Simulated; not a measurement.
Working through a rigid scan of one bond angle of CH2BNO, SMILES OC1=NB1

Computed with the Python package of the program (0.2.0).

The cells in order, each with its output:

```python
import dft as az
from ase import Atoms
```

```python
atoms = Atoms(["O", "C", "N", "B", "H", "H"], positions=[
    (0.737, 0.5499, -1.2568),
    (0.0231, -0.0459, -0.2293),
    (-0.7699, -1.0871, 0.2046),
    (-0.2766, -0.0613, 1.1782),
    (0.6783, 0.1869, -2.2156),
    (-0.3497, 0.3935, 2.2726),
])
```

```python
# relax first, so that the scan starts from a minimum
first = (
    az.Crystal.molecule_from_ase(atoms).calculation()
    .basis(gaussian="def2-SVP")
    .functional("cam_b3lyp")
    .relax(force_tolerance=0.02, max_steps=80)
)
atoms.positions = first.run(threads=1, pin="off").report["positions_ang"]
```

```python
rows = []
for angle in [85, 95, 105, 115, 125, 140, 160]:
    bent = atoms.copy()
    bent.set_angle(1, 0, 4, angle, indices=[4])
    model = az.Crystal.molecule_from_ase(bent).calculation().basis(gaussian="def2-SVP").functional("cam_b3lyp")
    rows.append((angle, model.run(threads=1, pin="off").report["free_energy_ev"]))
floor = min(e for _, e in rows)
for angle, e in rows:
    print(f"angle C1-O0-H4 = {angle:3d} deg   {1000 * (e - floor):9.1f} meV")
```

    angle C1-O0-H4 =  85 deg       483.3 meV
    angle C1-O0-H4 =  95 deg       139.7 meV
    angle C1-O0-H4 = 105 deg         0.0 meV
    angle C1-O0-H4 = 115 deg        24.8 meV
    angle C1-O0-H4 = 125 deg       173.5 meV
    angle C1-O0-H4 = 140 deg       537.8 meV
    angle C1-O0-H4 = 160 deg      1053.0 meV

The scan is rigid, and the energies are electronic, in a modest basis. The zero is the lowest point of the grid, which needn't be the minimum. It ran for 26 s on 1 thread of Arm Neoverse V1 (shared host), peak memory 0.23 GiB.
